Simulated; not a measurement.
# CBr2F2: ladder of methods at one geometry in Python

How do the methods compare on CBr2F2, in result and in cost? A script is to give a ladder of methods at one geometry; the system is CBr2F2. SMILES: FC(F)(Br)Br.

Computed with an electronic-structure code, driven from Python. The levels of theory stand in the script.

### 1 The structure

Bond lengths: F1–C2 1.332 Å, C2–F3 1.332 Å, C2–Br4 1.914 Å, C2–Br5 1.941 Å. Angles: F1–C2–F3 103.5°, F1–C2–Br4 113.0°, F1–C2–Br5 111.1°, F3–C2–Br4 107.9°, F3–C2–Br5 110.2°, Br4–C2–Br5 110.9°.

No structure file is read: the coordinates are typed or built in the script.

### 2 The script

methods_cbr2f2.py

```python
"""One geometry of CBr2F2, method by method."""

from pathlib import Path

import dft as az
import numpy as np


def main() -> None:
    mol = (
        az.Crystal.molecule()
        .atom("F", (-0.948, -0.144, 1.0301))
        .atom("C", (-0.0156, -0.0716, 0.0819))
        .atom("F", (0.8746, -0.9923, 0.4493))
        .atom("Br", (-0.6732, -0.5498, -1.6503))
        .atom("Br", (0.8121, 1.684, 0.0476))
    )

    model = mol.calculation().basis(gaussian="def2-SVP")

    print("functional    E (Ha)        dipole (D)   HOMO (eV)  LUMO (eV)")
    for name in ["hse06", "lc_wpbe", "pbe", "r2scan", "r2scan0", "blyp"]:
        summary = model.functional(name).forces().orbitals().run(threads=1, runs_dir="runs").report
        lines = Path(summary["orbitals_path"]).read_text().splitlines()
        field_of = lambda key: [line.split("=")[1].strip() for line in lines if line.startswith(key)]
        orbitals = [(27.211386 * float(e), s, float(n)) for e, s, n in zip(field_of("Ene="), field_of("Spin="), field_of("Occup="))]
        homo = max(e for e, _, n in orbitals if n > 0.5)
        lumo = min(e for e, _, n in orbitals if n < 0.5)
        dipole = 4.803205 * np.linalg.norm(summary["charge_distribution"]["dipole_moment_e_ang"])
        print(f"{name:10s} {summary['free_energy_ev'] / 27.211386246:14.6f} {dipole:9.3f} {homo:11.3f} {lumo:10.3f}")


if __name__ == "__main__":
    main()
```

### 3 The run

The run is started by

```
> python methods_cbr2f2.py
```

Log:

```text
functional    E (Ha)        dipole (D)   HOMO (eV)  LUMO (eV)
hse06        -5384.450730     0.677      -8.117     -1.887
lc_wpbe      -5384.431622     0.678     -11.284      0.939
pbe          -5384.279960     0.481      -7.073     -2.376
r2scan       -5385.159017     0.548      -7.539     -2.408
r2scan0      -5385.115543     0.719      -8.798     -1.527
blyp         -5385.297785     0.518      -6.828     -2.196
```

Wall time 35 s (1 thread of Arm Neoverse V1, shared host); peak memory 0.34 GiB.

Lines on the test bed's own set-up are left out of the output.

### 4 The runs side by side

One row for each of the 6 runs:

```
run  functional   energy (eV)  SCF cycles  CPU time (s)
  1       hse06  -146518.3685          17             6
  2     lc_wpbe  -146517.8486          16           4.5
  3         pbe  -146513.7216          17           3.2
  4      r2scan  -146537.6420          18           7.9
  5     r2scan0  -146536.4590          17            10
  6        blyp  -146541.4181          16           3.1
```

Totals under unlike functionals or potentials can't be compared directly.

The fields below are those of run 1.

### 5 Pictures from the orbitals

Orbitals, density, ELF and potential are computed afterwards from the orbital file.

Frontier orbitals at HSE06/def2-SVP, with the share of their density that lies nearest to each atom:

```
orbital  energy (eV)                            lies on
 HOMO-1        -8.47           Br4, Br5 about 47 % each
   HOMO        -8.12           Br4, Br5 about 49 % each
   LUMO        -1.89  Br4, Br5 about 32 % each; C2 31 %
```

ELF in a plane through or near 3 of the atoms.

Values, 10 rows by 14 columns:
```
0.00 0.00 0.00 0.00 0.01 0.01 0.00 0.00 0.00 0.00 0.00 0.00 0.00 0.00
0.00 0.00 0.02 0.13 0.37 0.52 0.16 0.00 0.21 0.44 0.26 0.07 0.00 0.00
0.00 0.01 0.12 0.50 0.82 0.88 0.49 0.04 0.67 0.87 0.75 0.30 0.04 0.00
0.00 0.08 0.46 0.57 0.48 0.25 0.57 0.09 0.70 0.29 0.31 0.64 0.15 0.02
0.00 0.19 0.75 0.83 0.32 0.29 0.83 0.69 0.75 0.46 0.36 0.85 0.44 0.06
0.00 0.07 0.58 0.77 0.71 0.41 0.31 0.48 0.62 0.61 0.84 0.78 0.37 0.02
0.00 0.00 0.09 0.22 0.08 0.02 0.18 0.26 0.11 0.05 0.30 0.30 0.02 0.00
0.00 0.00 0.00 0.00 0.00 0.01 0.05 0.07 0.03 0.00 0.00 0.00 0.00 0.00
0.00 0.00 0.00 0.00 0.00 0.00 0.00 0.01 0.00 0.00 0.00 0.00 0.00 0.00
0.00 0.00 0.00 0.00 0.00 0.00 0.00 0.00 0.00 0.00 0.00 0.00 0.00 0.00
```
The map spans 8.5 Å across and 7.3 Å up, centred on the molecule. Atoms in the plane (x, y in Å): C2 (0.0, -0.1), Br4 (-1.5, 1.0), Br5 (1.6, 0.9).

On the surface of density 0.002 e/bohr³ the electrostatic potential runs from -0.32 V near F3 to 1.29 V near Br4.

### 6 Summary of results

| quantity | value |
| --- | --- |
| runs compared | 6 |
| HOMO-LUMO gap of the mean field (HSE06/def2-SVP) | 6.23 eV |

All 6 runs converged (16 to 18 cycles). Reading the output:
- The geometry is a force-field or estimated start, not a minimum of this method, and the basis set is short of its limit. A lower total doesn't mark the better method: functionals have no common bound, and MP2 and coupled cluster aren't variational.
- Levels such as HOMO and LUMO are orbital energies: with these approximate functionals they aren't the ionisation energy and electron affinity, and their gap isn't the fundamental gap.
- hse06 follows the composition of plane-wave codes, whose totals differ by tens of mHa, up to about 0.1 Ha, from the form usual in Gaussian-basis programs (wpbeh).
